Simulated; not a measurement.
**ZnSe: response at fixed volumes**

Aim: for ZnSe, find the volume at zero pressure and compute its response at set volumes.

Method: DFT PBEsol, scalar-relativistic, plane waves, PAW.

1 further run of the same task is left out (it didn't finish).

### Step 1. The starting structure

The structure is cubic, space group Fm-3m (No. 225). Conventional cell: a = 5.440 Å, b = 5.440 Å, c = 5.440 Å, α = 90.00°, β = 90.00°, γ = 90.00°. Around Zn (site symmetry m-3m) lie 6 Se at 2.72 Å. Se (site symmetry m-3m) has 6 Zn at 2.72 Å as nearest neighbours.

As a file:

```cif
data_structure
_symmetry_space_group_name_H-M 'Fm-3m'
_symmetry_Int_Tables_number 225
_cell_length_a 5.4400
_cell_length_b 5.4400
_cell_length_c 5.4400
_cell_angle_alpha 90.000
_cell_angle_beta 90.000
_cell_angle_gamma 90.000
_cell_volume 160.99
loop_
_atom_site_label
_atom_site_type_symbol
_atom_site_symmetry_multiplicity
_atom_site_Wyckoff_symbol
_atom_site_fract_x
_atom_site_fract_y
_atom_site_fract_z
_atom_site_occupancy
Zn1 Zn 4 a 0.00000 0.00000 0.00000 1
Se1 Se 4 b 0.50000 0.00000 0.00000 1
```

This is a trial structure built by rule; it need not be a known or stable form of this composition.

This is a trial structure, the rocksalt prototype, and another one may lie lower.

### Step 2. Seeking zero pressure, try 1

File input.yaml:

```yaml
crystal:
  lattice:
    - [0.0, 2.72, 2.72]
    - [2.72, 0.0, 2.72]
    - [2.72, 2.72, 0.0]
  atoms:
    - { symbol: Zn, position: [0.0, 0.0, 0.0] }
    - { symbol: Se, position: [0.5, 0.5, 0.5] }
basis:
  ecutwfc: 420
kpoints:
  mp_grid: { grid: [6, 6, 6] }
hamiltonian:
  xc: pbesol
scf:
  occupations: { method: gaussian, width: 0.05 }
output:
  forces: true
  stress: true
  eigenvalues: true
```

Launch:

```sh
$ dft run input.yaml --threads 1 --pin off --max-ram 1228MiB --backend cpu --events-out ev --progress --plain --runs-dir out
```

The log of the run, cut to the lines that bear on the results:

```text
[...]
SCF converged after 6 iterations
Free energy (F): -8705.847656 eV
[...]
E sigma→0 (E₀):  -8705.847032 eV
Entropy (-TS):   -0.001248 eV (-0.624 meV/atom)
Fermi energy:    8.520452 eV
[...]
--- Forces (eV/Å), atoms counted from 1 ---
  atom   1  Zn    -0.00000000    -0.00000000    -0.00000000
  atom   2  Se     0.00000000     0.00000000     0.00000000
[...]
--- Stress (GPa, compression-positive) ---
       -6.170522      -0.000000       0.000000
        0.000000      -6.170522      -0.000000
        0.000000       0.000000      -6.170522
  P = ⅓ Tr σ = -6.1705 GPa (-61.705 kbar)
--- Band table (eV; the first three rows and the last of 16) ---
  k-point 0: bands = ["-38.5416", "-38.5416", "-38.5387", "-38.5387", "-38.5387", "-5.0704", "1.9212", "1.9212", "1.9378", "1.9378", "1.9378", "8.0375", "8.0375", "8.0375", "8.8324", "16.9706", "16.9706", "16.9706"]
[...]
```

Wall time 2.1 s (1 thread of Arm Neoverse N1, shared host); peak memory 0.28 GiB.

### Step 3. Coarse point 2 of the search for the rest volume

input.yaml: that of step 2 with these lines changed.

```diff
@@ -2,5 +2,5 @@
   lattice:
-    - [0.0, 2.72, 2.72]
-    - [2.72, 0.0, 2.72]
-    - [2.72, 2.72, 0.0]
+    - [0.0, 2.6725555268, 2.6725555268]
+    - [2.6725555268, 0.0, 2.6725555268]
+    - [2.6725555268, 2.6725555268, 0.0]
   atoms:
```

Launch:

```sh
$ dft run input.yaml --threads 1 --pin off --max-ram 1228MiB --backend cpu --events-out ev --progress --plain --runs-dir out
```

The log of the run, cut to the lines that bear on the results:

```text
[...]
SCF converged after 6 iterations
Free energy (F): -8705.908063 eV
[...]
E sigma→0 (E₀):  -8705.907439 eV
Entropy (-TS):   -0.001248 eV (-0.624 meV/atom)
Fermi energy:    9.337016 eV
[...]
--- Forces (eV/Å), atoms counted from 1 ---
  atom   1  Zn    -0.00000000     0.00000000     0.00000000
  atom   2  Se     0.00000000    -0.00000000     0.00000000
[...]
--- Stress (GPa, compression-positive) ---
       -3.011606      -0.000000       0.000000
       -0.000000      -3.011606       0.000000
       -0.000000      -0.000000      -3.011606
  P = ⅓ Tr σ = -3.0116 GPa (-30.116 kbar)
--- Band table (eV; the first three rows and the last of 16) ---
  k-point 0: bands = ["-37.8167", "-37.8167", "-37.8131", "-37.8131", "-37.8131", "-4.6309", "2.6216", "2.6216", "2.6389", "2.6389", "2.6389", "8.7958", "8.7958", "8.7958", "9.9399", "17.7923", "17.7923", "17.7923"]
[...]
```

It took 2 s on 1 thread of Arm Neoverse N1, shared host; peak memory 0.28 GiB.

### Step 4. Seeking zero pressure, try 3

input.yaml: that of step 3 with these lines changed.

```diff
@@ -2,5 +2,5 @@
   lattice:
-    - [0.0, 2.6725555268, 2.6725555268]
-    - [2.6725555268, 0.0, 2.6725555268]
-    - [2.6725555268, 2.6725555268, 0.0]
+    - [0.0, 2.6364463954, 2.6364463954]
+    - [2.6364463954, 0.0, 2.6364463954]
+    - [2.6364463954, 2.6364463954, 0.0]
   atoms:
```

Launch:

```sh
$ dft run input.yaml --threads 1 --pin off --max-ram 1228MiB --backend cpu --events-out ev --progress --plain --runs-dir out
```

The log of the run, cut to the lines that bear on the results:

```text
[...]
SCF converged after 6 iterations
Free energy (F): -8705.922703 eV
[...]
E sigma→0 (E₀):  -8705.922078 eV
Entropy (-TS):   -0.001248 eV (-0.624 meV/atom)
Fermi energy:    10.000911 eV
[...]
--- Forces (eV/Å), atoms counted from 1 ---
  atom   1  Zn    -0.00000000     0.00000000    -0.00000000
  atom   2  Se     0.00000000     0.00000000     0.00000000
[...]
--- Stress (GPa, compression-positive) ---
        0.054648      -0.000000      -0.000000
        0.000000       0.054648      -0.000000
        0.000000       0.000000       0.054648
  P = ⅓ Tr σ = 0.0546 GPa (0.546 kbar)
--- Band table (eV; the first three rows and the last of 16) ---
  k-point 0: bands = ["-37.2316", "-37.2316", "-37.2274", "-37.2274", "-37.2274", "-4.2818", "3.1806", "3.1806", "3.1982", "3.1982", "3.1982", "9.4108", "9.4108", "9.4108", "10.8482", "18.4561", "18.4561", "18.4561"]
[...]
```

Run time: 1.9 s. Hardware: 1 thread of Arm Neoverse N1, shared host; peak memory 0.28 GiB.

Symmetry fixes shape and atoms, so only the volume is sought, on a coarse mesh:

| try | volume (Å³/atom) | pressure (GPa) |
| --- | --- | --- |
| 1 | 20.124 | -6.17 |
| 2 | 19.089 | -3.01 |
| 3 | 18.326 | 0.05 |

### Step 5. Single point at 0.966 V0

File input.yaml:

```yaml
crystal:
  lattice:
    - [0.0, 2.6062, 2.6062]
    - [2.6062, 0.0, 2.6062]
    - [2.6062, 2.6062, 0.0]
  atoms:
    - { symbol: Zn, position: [0.0, 0.0, 0.0] }
    - { symbol: Se, position: [0.5, 0.5, 0.5] }
basis:
  ecutwfc: 420
kpoints:
  mp_grid: { grid: [14, 14, 14] }
hamiltonian:
  xc: pbesol
scf:
  occupations: { method: fermi_dirac, width: 0.15 }
output:
  forces: true
  stress: true
  eigenvalues: true
```

Launch:

```sh
$ dft run input.yaml --threads 1 --pin off --max-ram 1228MiB --backend cpu --events-out ev --progress --plain --runs-dir out
```

The log of the run, cut to the lines that bear on the results:

```text
Warning: RAYON_NUM_THREADS=1 ignored (pool sized by the plan → 1); use --threads N
[...]
Pseudopotentials: kind: paw
Pseudopotential: Zn, paw, valence charge 12, recommended cutoff 420 eV (normal), Zn.paw
Pseudopotential: Se, paw, valence charge 16, recommended cutoff 420 eV (normal), Se.paw
Functional definition: PBEsol
[...]
Crystal: 2 atoms, lattice volume = 35.404 Å³
Basis set: ecut = 420 eV, 701 PW (Γ), exchange–correlation on 50×50×50 points (8 copies of the dense FFT grid, shifted against one another)
Bands: 18, of which v1, the nominal top of the filled ones, is band 14 counted from 1 (13 counted from 0)
Symmetry: 48 space group operations
Space group: Fm-3m (ITA 225), of the structure as read, at distance tolerance 3.3e-5 Å
k-points: 104 of 2744
[...]
SCF iter   1: F=—  HF=-8705.950575 eV  |F-HF|=—  |Δ(HF+E_count)|=         —  Δρ=4.51e-3  dr2=5.16e-3  ethr=1.77e-3  ⟨swp⟩=5.0  Hψ=9181  notcnv=0
[...]
SCF iter   7: F=-8705.948746 eV  HF=-8705.948746 eV  |F-HF|=1.52e-8  |Δ(HF+E_count)|=   1.01e-7  Δρ=8.24e-6  dr2=3.04e-8  ethr=3.57e-10  ⟨swp⟩=4.9  Hψ=7778  notcnv=0
[...]
SCF converged after 7 iterations
Free energy (F): -8705.948746 eV
[...]
E sigma→0 (E₀):  -8705.930428 eV
Entropy (-TS):   -0.036637 eV (-18.318 meV/atom)
Fermi energy:    10.544250 eV
[...]
--- Forces (eV/Å), atoms counted from 1 ---
  atom   1  Zn    -0.00000000    -0.00000000     0.00000000
  atom   2  Se     0.00000000     0.00000000    -0.00000000
[...]
--- Stress (GPa, compression-positive) ---
        2.995569       0.000000       0.000000
        0.000000       2.995569      -0.000000
        0.000000      -0.000000       2.995569
  P = ⅓ Tr σ = 2.9956 GPa (29.956 kbar)
--- Band table (eV; the first three rows and the last of 104) ---
  k-point 0: bands = ["-36.8050", "-36.8050", "-36.8004", "-36.8004", "-36.8004", "-4.0121", "3.6969", "3.6969", "3.7163", "3.7163", "3.7163", "9.9177", "9.9177", "9.9177", "11.6459", "19.0328", "19.0328", "19.0328"]
[...]
```

Wall time 7.3 s (1 thread of Arm Neoverse N1, shared host); peak memory 0.34 GiB.

### Step 6. Changed: xc pbe, ecutwfc left out

input.yaml: that of step 5 with these lines changed.

```diff
@@ -8,4 +8,2 @@
     - { symbol: Se, position: [0.5, 0.5, 0.5] }
-basis:
-  ecutwfc: 420
 kpoints:
@@ -13,3 +11,3 @@
 hamiltonian:
-  xc: pbesol
+  xc: pbe
 scf:
@@ -18,3 +16,3 @@
   forces: true
+  eigenvalues: true
   stress: true
-  eigenvalues: true
```

Launch:

```sh
$ dft run input.yaml --threads 1 --pin off --max-ram 1228MiB --backend cpu --events-out ev --progress --plain --runs-dir out
```

The log of the run, cut to the lines that bear on the results:

```text
Warning: RAYON_NUM_THREADS=1 ignored (pool sized by the plan → 1); use --threads N
[...]
Pseudopotentials: kind: paw
Pseudopotential: Zn, paw, valence charge 12, recommended cutoff 420 eV (normal), Zn.paw
Pseudopotential: Se, paw, valence charge 16, recommended cutoff 420 eV (normal), Se.paw
Functional definition: PBE
[...]
Crystal: 2 atoms, lattice volume = 35.404 Å³
Basis set: ecut = 420 eV, 701 PW (Γ), exchange–correlation on 50×50×50 points (8 copies of the dense FFT grid, shifted against one another)
Bands: 18, of which v1, the nominal top of the filled ones, is band 14 counted from 1 (13 counted from 0)
Symmetry: 48 space group operations
Space group: Fm-3m (ITA 225), of the structure as read, at distance tolerance 3.3e-5 Å
k-points: 104 of 2744
[...]
SCF iter   1: F=—  HF=-8788.866706 eV  |F-HF|=—  |Δ(HF+E_count)|=         —  Δρ=8.32e-4  dr2=1.78e-4  ethr=1.77e-3  ⟨swp⟩=5.0  Hψ=9144  notcnv=0
[...]
SCF iter   6: F=-8788.866805 eV  HF=-8788.866805 eV  |F-HF|=1.06e-8  |Δ(HF+E_count)|=   2.09e-7  Δρ=9.78e-6  dr2=2.76e-8  ethr=3.57e-10  ⟨swp⟩=5.7  Hψ=8997  notcnv=0
[...]
SCF converged after 6 iterations
Free energy (F): -8788.866805 eV
[...]
E sigma→0 (E₀):  -8788.849029 eV
Entropy (-TS):   -0.035552 eV (-17.776 meV/atom)
Fermi energy:    10.692374 eV
[...]
--- Forces (eV/Å), atoms counted from 1 ---
  atom   1  Zn    -0.00000000     0.00000000    -0.00000000
  atom   2  Se     0.00000000    -0.00000000    -0.00000000
[...]
--- Stress (GPa, compression-positive) ---
        7.668544      -0.000000       0.000000
       -0.000000       7.668544       0.000000
        0.000000      -0.000000       7.668544
  P = ⅓ Tr σ = 7.6685 GPa (76.685 kbar)
--- Band table (eV; the first three rows and the last of 104) ---
  k-point 0: bands = ["-36.6121", "-36.6121", "-36.6077", "-36.6077", "-36.6077", "-3.8496", "3.8322", "3.8322", "3.8524", "3.8524", "3.8524", "10.0539", "10.0539", "10.0539", "11.8741", "19.2296", "19.2296", "19.2296"]
[...]
```

Wall time 7.1 s (1 thread of Arm Neoverse N1, shared host); peak memory 0.34 GiB.

| run | ending | energy change | pressure (GPa) | gap (eV) | force (eV/Å) | cycles | time |
| --- | --- | --- | --- | --- | --- | --- | --- |
| step 5 | converged | - | 3.0 | 0.00 | 0.00 | 7 | 7.3 s |
| variant | converged | not comparable | 7.7 | 0.00 | 0.00 | 6 | 7.1 s |

After a change of functional the difference of the totals has no physical meaning; the pressure goes from 3.0 to 7.7 GPa. At this fixed cell a higher pressure means that this functional prefers a larger volume than the reference.

### Step 7. Phonons at Γ at 0.966 V0

input.yaml: that of step 5 with these lines changed.

```diff
@@ -17,4 +17,5 @@
 output:
-  forces: true
-  stress: true
   eigenvalues: true
+phonons:
+  method: dfpt
+  eigenvectors: true
```

Launch:

```sh
$ dft run input.yaml --threads 1 --pin off --max-ram 1228MiB --backend cpu --events-out ev --progress --plain --runs-dir out
```

The log of the run:

```text
Warning: RAYON_NUM_THREADS=1 ignored (pool sized by the plan → 1); use --threads N
Engine: dft, aarch64-unknown-linux-gnu
Pseudopotentials: kind: paw
Pseudopotential: Zn, paw, valence charge 12, recommended cutoff 420 eV (normal), Zn.paw
Pseudopotential: Se, paw, valence charge 16, recommended cutoff 420 eV (normal), Se.paw
Functional definition: PBEsol
  exchange = pbesol_x
  correlation = pbesol_c
Crystal: 2 atoms, lattice volume = 35.404 Å³
Basis set: ecut = 420 eV, 701 PW (Γ), exchange–correlation on 50×50×50 points (8 copies of the dense FFT grid, shifted against one another)
Bands: 18, of which v1, the nominal top of the filled ones, is band 14 counted from 1 (13 counted from 0)
Symmetry: 48 space group operations
k-points: 244 of 2744 (irreducible under 8 space group operations, time reversal used)
Non-local potential: Zn, projectors of the file, l = 0: 2, l = 1: 2, l = 2: 3, l = 3: 1
Non-local potential: Se, projectors of the file, l = 0: 2, l = 1: 2, l = 2: 3, l = 3: 1
PAW form: soft (Blöchl's): semilocal exchange-correlation on the pseudo side does not see the compensation charge
PAW frozen core: Zn, regenerated for the run's functional, and the local potential with it (the file was generated under x = pbe(κ = 0.804, μ = 0.2195149727645171), c = pbe(β = 0.06672455060314922))
PAW frozen core: Se, regenerated for the run's functional, and the local potential with it (the file was generated under x = pbe(κ = 0.804, μ = 0.2195149727645171), c = pbe(β = 0.06672455060314922))
PAW one-centre angular grid: Zn, 590 points (default); XC on 64 Gauss nodes
PAW one-centre angular grid: Se, 590 points (default); XC on 64 Gauss nodes
Initial density: superposition of atomic densities (neutral atoms: chi_scale 0, normalization atom), corrected by the library's trained network
Initial wavefunctions: pseudopotential atomic-orbital guess
Functional: x = pbesol(κ = 0.804, μ = 0.12345679012345678), c = pbesol(β = 0.046)
SCF iter   1: F=—  HF=-8705.950538 eV  |F-HF|=—  |Δ(HF+E_count)|=         —  Δρ=4.53e-3  dr2=5.17e-3  ethr=1.77e-3  ⟨swp⟩=5.0  Hψ=21621  notcnv=0
preconditioner: auto → Kerker (q_TF=auto, 2.624 Å⁻¹)  [metal: Δε(μ)=0.177 eV  Ē_g=12.348 eV  σ=0.150 eV  W_gap=0.27  n_scr=14 (ndim 8)  ℏωp=26.5 eV  f_vac=0.000  D(μ)=0.48/eV (n_scr^D=0)]
SCF iter   2: F=—  HF=-8705.949111 eV  |F-HF|=—  |Δ(HF+E_count)|=   1.43e-3  Δρ=1.78e-3  dr2=1.50e-3  ethr=1.85e-5  ⟨swp⟩=2.5  Hψ=9595  notcnv=0
SCF iter   3: F=—  HF=-8705.948855 eV  |F-HF|=—  |Δ(HF+E_count)|=   2.56e-4  Δρ=1.36e-3  dr2=4.66e-4  ethr=5.36e-6  ⟨swp⟩=2.0  Hψ=6289  notcnv=0
SCF iter   4: F=—  HF=-8705.948743 eV  |F-HF|=—  |Δ(HF+E_count)|=   1.12e-4  Δρ=3.13e-4  dr2=3.06e-5  ethr=1.66e-6  ⟨swp⟩=2.0  Hψ=5908  notcnv=0
SCF iter   5: F=—  HF=-8705.948744 eV  |F-HF|=—  |Δ(HF+E_count)|=   7.46e-7  Δρ=1.51e-4  dr2=4.86e-6  ethr=1.09e-7  ⟨swp⟩=2.6  Hψ=6568  notcnv=0
SCF iter   6: F=—  HF=-8705.948745 eV  |F-HF|=—  |Δ(HF+E_count)|=   1.67e-6  Δρ=2.52e-5  dr2=2.01e-7  ethr=1.74e-8  ⟨swp⟩=2.9  Hψ=7282  notcnv=0
SCF iter   7: F=—  HF=-8705.948746 eV  |F-HF|=—  |Δ(HF+E_count)|=   7.09e-7  Δρ=8.18e-6  dr2=2.96e-8  ethr=7.17e-10  ⟨swp⟩=2.1  Hψ=7144  notcnv=0
SCF iter   8: F=—  HF=-8705.948746 eV  |F-HF|=—  |Δ(HF+E_count)|=   2.66e-9  Δρ=1.68e-6  dr2=1.01e-9  ethr=1.06e-10  ⟨swp⟩=2.0  Hψ=7828  notcnv=0
SCF iter   9: F=—  HF=-8705.948746 eV  |F-HF|=—  |Δ(HF+E_count)|=  2.47e-10  Δρ=6.52e-7  dr2=6.14e-11  ethr=3.61e-12  ⟨swp⟩=2.0  Hψ=7828  notcnv=0
SCF iter  10: F=-8705.948746 eV  HF=-8705.948746 eV  |F-HF|=0.00e0  |Δ(HF+E_count)|=  2.91e-11  Δρ=8.21e-8  dr2=1.01e-12  ethr=1.00e-12  ⟨swp⟩=5.3  Hψ=19347  notcnv=0
SCF 1 converged in 10 iterations: F = -8705.948746 eV  dr2 = 1.01e-12
DFPT response loops at Γ: preconditioner auto → Kerker (q_TF=auto, 2.624 Å⁻¹) (partly filled bands, converged f_vac=0.000); β = 1.00, the filter's whole step (`scf.mixing.beta` (0.50) is not read by the response loops under this deck's `scf.mixing.preconditioner`; to damp them name `kerker` or `kerker_dos`, under which they read `scf.mixing.beta`, and type it under 1.00, their step now; both keys bind the ground state too); Broyden in place of MSR1
SCF converged after 10 iterations
Free energy (F): -8705.948746 eV
Harris-Foulkes:  -8705.948746 eV  (|F-HF|=0.00e0)
Internal energy: -8705.912108 eV  (E = F + TS)
E sigma→0 (E₀):  -8705.930427 eV
Entropy (-TS):   -0.036638 eV (-18.319 meV/atom)
Fermi energy:    10.544238 eV
--- Per-component energies (eV) ---
  E_band       = -291.357825
  E_kinetic    = 251.608474
  E_local      = -3709.784131  (includes V_loc(G=0)·N_el)
  E_nonlocal   = 23.877388
  E_hartree    = 1737.427448
  E_xc         = -239.709989
  E_vxc        = -151.580397  (∫ρ·V_xc dr)
  E_paw        = -3659.921149  (= ΣΔE_a)
  E_vpaw       = -180.333090  (= ΣTr[D̂ρ^β])
  E_aug_tail   = -0.000969  (compensation charges beyond the density's cutoff)
  E_ewald      = -3111.214986
  E_core_change = 1.805805  (= ΣΔE_core)
  E_smearing   = -0.036638  (= −TS)
  E_closure    = -0.000000  (closes the sum)
  Σ components = -8705.948746   (vs F -8705.948746, Δ=0.00e0)
--- Band table (eV; the first three rows and the last of 244) ---
  k-point 0: bands = ["-36.8048", "-36.8048", "-36.8002", "-36.8002", "-36.8002", "-4.0121", "3.6966", "3.6966", "3.7160", "3.7160", "3.7160", "9.9177", "9.9177", "9.9177", "11.6459", "19.0328", "19.0328", "19.0328"]
  k-point 1: bands = ["-36.8048", "-36.8048", "-36.8002", "-36.8001", "-36.8001", "-3.9529", "3.6823", "3.6823", "3.7092", "3.7215", "3.7215", "9.1841", "9.9332", "9.9332", "12.3077", "18.5339", "19.0225", "19.0225"]
  k-point 2: bands = ["-36.8047", "-36.8047", "-36.8001", "-36.8001", "-36.8001", "-3.7795", "3.6391", "3.6391", "3.6854", "3.7404", "3.7404", "7.9758", "9.9794", "9.9794", "13.2541", "17.8512", "18.4234", "18.4234"]
  k-point 243: bands = ["-36.8050", "-36.8044", "-36.7999", "-36.7995", "-36.7989", "-2.0289", "3.5029", "3.6131", "3.6616", "3.9062", "4.1781", "5.8459", "6.3987", "6.4331", "13.3945", "16.8789", "17.8417", "19.4290"]
--- Phonons (Γ-DFPT): 2 representative perturbations + reference, on 244 of 2744 k-points (Σ response iterations 6) ---
  k mesh reduced under 8 symmetry operations, with k and −k counted as one. Each operation leaves every solved perturbation unchanged. A smaller set is not used because it would not reduce the number of displacements times k-points to solve
  ASR residual: 3.003e-5 → 0.000e0 eV/Å²; symmetrization residual: 1.551e-6 eV/Å²
  ASR residual per site (eV/Å²): 3.00e-5 2.42e-5
  Γ frequencies (cm⁻¹): 0.00 0.00 0.00 105.70 105.70 105.70
  non-analytic LO–TO correction: not included (Born effective charges unavailable; polar crystals: no LO–TO splitting at Γ)
```

Run time: 88 s. Hardware: 1 thread of Arm Neoverse N1, shared host; peak memory 0.74 GiB.

The optical modes at Γ, the three translations left out (i: imaginary):

| cm⁻¹ | THz | modes |
| --- | --- | --- |
| 106 | 3.17 | 3 |

Displacements in the lowest optical mode (106 cm⁻¹), eigenvector over the root of the mass, scaled so that the longest move is 1. It is one member of a degenerate level, so its direction within the level is arbitrary.

| atom | x | y | z |
| --- | --- | --- | --- |
| Zn1 | 0.00 | 0.00 | -1.00 |
| Se2 | 0.00 | 0.00 | 0.83 |

### Step 8. Single point at 1.020 V0

File input.yaml:

```yaml
crystal:
  lattice:
    - [0.0, 2.6539, 2.6539]
    - [2.6539, 0.0, 2.6539]
    - [2.6539, 2.6539, 0.0]
  atoms:
    - { symbol: Zn, position: [0.0, 0.0, 0.0] }
    - { symbol: Se, position: [0.5, 0.5, 0.5] }
basis:
  ecutwfc: 420
kpoints:
  mp_grid: { grid: [14, 14, 14] }
hamiltonian:
  xc: pbesol
scf:
  occupations: { method: fermi_dirac, width: 0.15 }
output:
  forces: true
  stress: true
  eigenvalues: true
```

Launch:

```sh
$ dft run input.yaml --threads 1 --pin off --max-ram 1228MiB --backend cpu --events-out ev --progress --plain --runs-dir out
```

The log of the run, cut to the lines that bear on the results:

```text
Warning: RAYON_NUM_THREADS=1 ignored (pool sized by the plan → 1); use --threads N
[...]
Pseudopotentials: kind: paw
Pseudopotential: Zn, paw, valence charge 12, recommended cutoff 420 eV (normal), Zn.paw
Pseudopotential: Se, paw, valence charge 16, recommended cutoff 420 eV (normal), Se.paw
Functional definition: PBEsol
[...]
Crystal: 2 atoms, lattice volume = 37.384 Å³
Basis set: ecut = 420 eV, 725 PW (Γ), exchange–correlation on 54×54×54 points (8 copies of the dense FFT grid, shifted against one another)
Bands: 18, of which v1, the nominal top of the filled ones, is band 14 counted from 1 (13 counted from 0)
Symmetry: 48 space group operations
Space group: Fm-3m (ITA 225), of the structure as read, at distance tolerance 3.3e-5 Å
k-points: 104 of 2744
[...]
SCF iter   1: F=—  HF=-8705.957972 eV  |F-HF|=—  |Δ(HF+E_count)|=         —  Δρ=4.24e-3  dr2=5.83e-3  ethr=1.77e-3  ⟨swp⟩=5.1  Hψ=9061  notcnv=0
[...]
SCF iter   7: F=-8705.955922 eV  HF=-8705.955922 eV  |F-HF|=2.09e-8  |Δ(HF+E_count)|=   1.47e-7  Δρ=7.77e-6  dr2=3.16e-8  ethr=3.57e-10  ⟨swp⟩=5.5  Hψ=8378  notcnv=0
[...]
SCF converged after 7 iterations
Free energy (F): -8705.955922 eV
[...]
E sigma→0 (E₀):  -8705.936844 eV
Entropy (-TS):   -0.038155 eV (-19.077 meV/atom)
Fermi energy:    9.651407 eV
[...]
--- Forces (eV/Å), atoms counted from 1 ---
  atom   1  Zn    -0.00000000     0.00000000     0.00000000
  atom   2  Se     0.00000000     0.00000000    -0.00000000
[...]
--- Stress (GPa, compression-positive) ---
       -1.600115       0.000000      -0.000000
        0.000000      -1.600115      -0.000000
        0.000000       0.000000      -1.600115
  P = ⅓ Tr σ = -1.6001 GPa (-16.001 kbar)
--- Band table (eV; the first three rows and the last of 104) ---
  k-point 0: bands = ["-37.6038", "-37.6038", "-37.6001", "-37.6001", "-37.6001", "-4.4869", "2.9406", "2.9406", "2.9596", "2.9596", "2.9596", "9.0738", "9.0738", "9.0738", "10.3938", "18.1241", "18.1241", "18.1241"]
[...]
```

It took 7.4 s on 1 thread of Arm Neoverse N1, shared host; peak memory 0.35 GiB.

(Continued in part 2 of 2.)
